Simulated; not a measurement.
# C10H8: relaxing the atoms, batch in weak fields and harmonic vibrations, part 2 of 2

The task, for C10H8: 4 runs in a chain (relaxing the atoms, batch in weak fields and harmonic vibrations).

DFT B3LYP+D3(BJ), Gaussian basis def2-SVP, and further levels as typed in the inputs. The steps go on from the part before.

## 4. Batch in weak fields

It takes final geometries of earlier steps.

Input file input.yaml:

```yaml
hamiltonian:
  xc: pbe0
  dispersion: d3bj
batch:
  members: [f0p.yaml, f0m.yaml, f1p.yaml, f1m.yaml, f2p.yaml, f2m.yaml]
output:
  forces: true
scf:
  lower_state_search: "off"
# f0m.yaml, one of 6 members:
crystal:
  periodic: [false, false, false]
  atoms:
    - { symbol: C, position_ang: [2.25973061, 1.1089665, -0.04639409] }
    - { symbol: C, position_ang: [2.50210455, -0.27553942, 0.04352449] }
    - { symbol: C, position_ang: [1.45758676, -1.15686222, 0.08825082] }
    - { symbol: C, position_ang: [0.12235893, -0.69894487, 0.04540848] }
    - { symbol: C, position_ang: [-0.97791824, -1.58312957, 0.0897331] }
    - { symbol: C, position_ang: [-2.25972973, -1.10896619, 0.04641887] }
    - { symbol: C, position_ang: [-2.50210335, 0.27553776, -0.0435309] }
    - { symbol: C, position_ang: [-1.45758557, 1.15686062, -0.08825633] }
    - { symbol: C, position_ang: [-0.12235795, 0.69894453, -0.04539403] }
    - { symbol: C, position_ang: [0.97791929, 1.58312879, -0.08972556] }
    - { symbol: H, position_ang: [3.09560025, 1.79813552, -0.08116573] }
    - { symbol: H, position_ang: [3.52239611, -0.63983859, 0.07717431] }
    - { symbol: H, position_ang: [1.64071213, -2.22402469, 0.15752478] }
    - { symbol: H, position_ang: [-0.78762469, -2.64903747, 0.15900237] }
    - { symbol: H, position_ang: [-3.09559945, -1.7981348, 0.08119699] }
    - { symbol: H, position_ang: [-3.52239484, 0.6398365, -0.07718749] }
    - { symbol: H, position_ang: [-1.6407108, 2.22402227, -0.15754325] }
    - { symbol: H, position_ang: [0.78762597, 2.6490353, -0.1590168] }
basis:
  gaussian:
    orbitals: def2-TZVP
    point_charges:
      - { charge: 2.500062, position_ang: [60.000001, -1.0e-06, 1.0e-06] }
      - { charge: -2.500062, position_ang: [-59.999999, -1.0e-06, 1.0e-06] }
```

The program printed (excerpt; [...] marks lines left out):

```text
[...]
Functional definition: PBE0
[...]
Member 1: Total energy: -10492.12820052 eV, -385.5785995493 hartree
Member 1: Atom 0 at     2.259731     1.108966    -0.046394 Å, force     0.001145    -0.001218    -0.000025 eV/Å
Member 1: Atom 1 at     2.502105    -0.275539     0.043524 Å, force    -0.000229     0.001580    -0.000067 eV/Å
Member 1: Atom 2 at     1.457587    -1.156862     0.088251 Å, force     0.000389     0.001053    -0.000078 eV/Å
Member 1: Atom 3 at     0.122359    -0.698945     0.045408 Å, force    -0.002200    -0.000980     0.000005 eV/Å
Member 1: Atom 4 at    -0.977918    -1.583130     0.089733 Å, force     0.001012    -0.000320     0.000037 eV/Å
Member 1: Atom 5 at    -2.259730    -1.108966     0.046419 Å, force     0.001030    -0.001287    -0.000023 eV/Å
Member 1: Atom 6 at    -2.502103     0.275538    -0.043531 Å, force    -0.000358     0.001606    -0.000050 eV/Å
[...]
Member 5: Atom 11 at     3.522396    -0.639839     0.077174 Å, force     0.000154     0.000017    -0.002729 eV/Å
Member 5: Atom 12 at     1.640712    -2.224025     0.157525 Å, force    -0.000016    -0.000244    -0.002512 eV/Å
Member 5: Atom 13 at    -0.787625    -2.649037     0.159002 Å, force     0.000096    -0.000223    -0.002484 eV/Å
Member 5: Atom 14 at    -3.095599    -1.798135     0.081197 Å, force    -0.000154    -0.000039    -0.002729 eV/Å
Member 5: Atom 15 at    -3.522395     0.639837    -0.077187 Å, force     0.000070    -0.000256    -0.002720 eV/Å
Member 5: Atom 16 at    -1.640711     2.224022    -0.157543 Å, force     0.000031    -0.000307    -0.002508 eV/Å
Member 5: Atom 17 at     0.787626     2.649035    -0.159017 Å, force     0.000073    -0.000297    -0.002468 eV/Å
Member 5: Dipole moment:    -0.000123     0.000778    -0.011996 e Å
Member 5: Checks for a lower state left out: stability, starts, cluster_reference, orbital_swaps, neighbouring_geometries, increment
```

It took 6.2 min on 2 threads of Intel Xeon at 2.30GHz, shared host; peak memory 1.8 GiB.

## 5. Harmonic vibrations

It takes the final geometry of step 4.

input.yaml, as its differences from that of step 4:

```diff
@@ -1,11 +1 @@
-hamiltonian:
-  xc: pbe0
-  dispersion: d3bj
-batch:
-  members: [f0p.yaml, f0m.yaml, f1p.yaml, f1m.yaml, f2p.yaml, f2m.yaml]
-output:
-  forces: true
-scf:
-  lower_state_search: "off"
-# f0m.yaml, one of 6 members:
 crystal:
@@ -32,6 +22,6 @@
 basis:
-  gaussian:
-    orbitals: def2-TZVP
-    point_charges:
-      - { charge: 2.500062, position_ang: [60.000001, -1.0e-06, 1.0e-06] }
-      - { charge: -2.500062, position_ang: [-59.999999, -1.0e-06, 1.0e-06] }
+  gaussian: { orbitals: def2-TZVP }
+hamiltonian:
+  xc: pbe0
+  dispersion: d3bj
+phonons: {}
```

On the command line:

```
$ dft run input.yaml --threads 2 --pin off --max-ram 8192MiB --backend cpu --events-out ev --progress --plain --runs-dir out
```

The program printed (excerpt; [...] marks lines left out):

```text
[...]
[... 1 set-up line as earlier in the session ...]
[...]
2152 factors; their error is unknown
[...]
mean field -10491.62264683 eV, -385.5600207937 hartree, gradient 2.2e-5 eV, S^2 0.000000; 0 other end points of the search recorded, 0 dependent functions left out
[...]
reference -10491.62268423 eV, -385.5600221681 hartree; 34, 34 occupied and 324, 324 virtual orbitals, 2152 factors
[...]
2152 factors; their error is unknown
mean field -10491.62243564 eV, -385.5600130328 hartree, gradient 5.3e-6 eV, S^2 0.000000; 0 other end points of the search recorded, 0 dependent functions left out
[...]
reference -10491.62247304 eV, -385.5600144071 hartree; 34, 34 occupied and 324, 324 virtual orbitals, 2152 factors
[...]
2152 factors; their error is unknown
[...]
reference -10491.62247304 eV, -385.5600144070 hartree; 34, 34 occupied and 324, 324 virtual orbitals, 2152 factors
[...]
2152 factors; their error is unknown
mean field -10491.62243569 eV, -385.5600130345 hartree, gradient 5.3e-6 eV, S^2 0.000000; 0 other end points of the search recorded, 0 dependent functions left out
[...]
reference -10491.62247309 eV, -385.5600144090 hartree; 34, 34 occupied and 324, 324 virtual orbitals, 2152 factors
[...]
2152 factors; their error is unknown
mean field -10491.62245081 eV, -385.5600135900 hartree, gradient 5.3e-6 eV, S^2 0.000000; 0 other end points of the search recorded, 0 dependent functions left out
[...]
reference -10491.62248820 eV, -385.5600149644 hartree; 34, 34 occupied and 324, 324 virtual orbitals, 2152 factors
[...]
2152 factors; their error is unknown
[...]
mean field -10491.62260756 eV, -385.5600193508 hartree, gradient 5.3e-6 eV, S^2 0.000000; 0 other end points of the search recorded, 0 dependent functions left out
```

## 6. The log goes on

Output, continued (excerpt; [...] marks lines left out):

```text
[...]
reference -10491.62264496 eV, -385.5600207252 hartree; 34, 34 occupied and 324, 324 virtual orbitals, 2152 factors
[...]
2152 factors; their error is unknown
mean field -10491.62260749 eV, -385.5600193479 hartree, gradient 5.3e-6 eV, S^2 0.000000; 0 other end points of the search recorded, 0 dependent functions left out
[...]
reference -10491.62264489 eV, -385.5600207223 hartree; 34, 34 occupied and 324, 324 virtual orbitals, 2152 factors
[...]
2152 factors; their error is unknown
mean field -10491.62239446 eV, -385.5600115194 hartree, gradient 5.3e-6 eV, S^2 0.000000; 0 other end points of the search recorded, 0 dependent functions left out
[...]
reference -10491.62243187 eV, -385.5600128941 hartree; 34, 34 occupied and 324, 324 virtual orbitals, 2152 factors
[...]
2152 factors; their error is unknown
[...]
2152 factors; their error is unknown
mean field -10491.62263789 eV, -385.5600204654 hartree, gradient 5.3e-6 eV, S^2 0.000000; 0 other end points of the search recorded, 0 dependent functions left out
[...]
reference -10491.62267529 eV, -385.5600218398 hartree; 34, 34 occupied and 324, 324 virtual orbitals, 2152 factors
[...]
2152 factors; their error is unknown
mean field -10491.62261552 eV, -385.5600196433 hartree, gradient 5.3e-6 eV, S^2 0.000000; 0 other end points of the search recorded, 0 dependent functions left out
[...]
reference -10491.62265292 eV, -385.5600210177 hartree; 34, 34 occupied and 324, 324 virtual orbitals, 2152 factors
[...]
2152 factors; their error is unknown
mean field -10491.62252348 eV, -385.5600162607 hartree, gradient 5.3e-6 eV, S^2 0.000000; 0 other end points of the search recorded, 0 dependent functions left out
[...]
reference -10491.62256088 eV, -385.5600176350 hartree; 34, 34 occupied and 324, 324 virtual orbitals, 2152 factors
[...]
2152 factors; their error is unknown
```

## 7. The log goes on

The log, continued (excerpt; [...] marks lines left out):

```text
[...]
mean field -10491.62255842 eV, -385.5600175448 hartree, gradient 5.3e-6 eV, S^2 0.000000; 0 other end points of the search recorded, 0 dependent functions left out
[...]
reference -10491.62259583 eV, -385.5600189194 hartree; 34, 34 occupied and 324, 324 virtual orbitals, 2152 factors
[...]
2152 factors; their error is unknown
mean field -10491.62264016 eV, -385.5600205485 hartree, gradient 5.3e-6 eV, S^2 0.000000; 0 other end points of the search recorded, 0 dependent functions left out
[...]
reference -10491.62267756 eV, -385.5600219230 hartree; 34, 34 occupied and 324, 324 virtual orbitals, 2152 factors
[...]
2152 factors; their error is unknown
mean field -10491.62263783 eV, -385.5600204630 hartree, gradient 5.3e-6 eV, S^2 0.000000; 0 other end points of the search recorded, 0 dependent functions left out
[...]
Atom 8 at    -0.122358     0.698945    -0.045394 Å, force     0.000012    -0.000071    -0.000058 eV/Å
Atom 9 at     0.977919     1.583129    -0.089726 Å, force    -0.000170     0.000105     0.000037 eV/Å
Atom 10 at     3.095600     1.798136    -0.081166 Å, force     0.000084    -0.000116    -0.000002 eV/Å
Atom 11 at     3.522396    -0.639839     0.077174 Å, force     0.000041     0.000136    -0.000008 eV/Å
Atom 12 at     1.640712    -2.224025     0.157525 Å, force    -0.000024     0.000033    -0.000007 eV/Å
Atom 13 at    -0.787625    -2.649037     0.159002 Å, force     0.000011     0.000041     0.000021 eV/Å
Atom 14 at    -3.095599    -1.798135     0.081197 Å, force    -0.000084     0.000115    -0.000008 eV/Å
Atom 15 at    -3.522395     0.639837    -0.077187 Å, force    -0.000040    -0.000137     0.000001 eV/Å
Atom 16 at    -1.640711     2.224022    -0.157543 Å, force     0.000024    -0.000034    -0.000003 eV/Å
Atom 17 at     0.787626     2.649035    -0.159017 Å, force    -0.000012    -0.000037     0.000038 eV/Å
Dipole moment:     0.000000    -0.000001    -0.000004 e Å
[...]
```

Wall time 47 min (2 threads of Intel Xeon at 2.30GHz, shared host); peak memory 1.9 GiB.

Harmonic frequencies from the force constants, with rigid motions projected out (i: imaginary):

| mode | cm⁻¹ | IR (km/mol) |
| --- | --- | --- |
| 1 | 172 | 2.7 |
| 2 | 187 | 0.0 |
| 3 | 363 | 1.4 |
| 4 | 396 | 0.0 |
| 5 | 479 | 0.0 |
| 6 | 487 | 23.3 |
| 7 | 517 | 0.0 |
| 8 | 522 | 0.0 |
| 9 | 631 | 3.5 |
| 10 | 637 | 0.0 |
| 11 | 729 | 0.0 |
| 12 | 785 | 0.0 |
| 13 | 793 | 0.0 |
| 14 | 803 | 116.8 |
| 15 | 811 | 0.2 |
| 16 | 851 | 0.0 |
| 17 | 906 | 0.0 |
| 18 | 951 | 0.0 |
| 19 | 952 | 0.0 |
| 20 | 967 | 2.8 |
| 21 | 973 | 0.0 |
| 22 | 979 | 0.0 |
| 23 | 1049 | 8.5 |
| 24 | 1058 | 0.0 |
| 25 | 1154 | 5.8 |
| 26 | 1170 | 0.7 |
| 27 | 1174 | 0.0 |
| 28 | 1182 | 0.0 |
| 29 | 1246 | 1.4 |
| 30 | 1272 | 0.0 |
| 31 | 1293 | 6.5 |
| 32 | 1415 | 1.1 |
| 33 | 1421 | 6.0 |
| 34 | 1437 | 0.0 |
| 35 | 1498 | 0.0 |
| 36 | 1502 | 0.0 |
| 37 | 1568 | 9.7 |
| 38 | 1643 | 0.0 |
| 39 | 1664 | 3.8 |
| 40 | 1699 | 0.0 |
| 41 | 3182 | 0.0 |
| 42 | 3183 | 4.6 |
| 43 | 3186 | 0.5 |
| 44 | 3189 | 0.0 |
| 45 | 3201 | 0.0 |
| 46 | 3201 | 41.5 |
| 47 | 3213 | 30.0 |
| 48 | 3214 | 0.0 |

## 8. Results

What follows sums up all 2 parts.

| step | level | energy above the lowest (eV) | charge | 2S+1 typed | ⟨S²⟩ | dipole (D) | time |
| --- | --- | --- | --- | --- | --- | --- | --- |
| 2 | B3LYP+D3(BJ), Gaussian basis def2-SVP | n/a | 0 | 1 | 0.00 | 0.00 | 3.7 min |
| 3 | PBE0+D3(BJ), Gaussian basis def2-TZVP | 0.000 | 0 | 1 | 0.00 | 0.00 | 7.7 min |
| 5 | PBE0+D3(BJ), Gaussian basis def2-TZVP | 0.000 | 0 | 1 | 0.00 | 0.00 | 47 min |

Energies compare only among runs of one formula, size, charge, level and basis; each such set counts from its lowest member.

```
                     quantity             value
 mean polarisability (step 4)          16.81 Å³
harmonic frequencies (step 5)  172 to 3214 cm⁻¹
   zero-point energy (step 5)          4.023 eV
```

**Reading.** In step 5 all modes are real: a minimum.
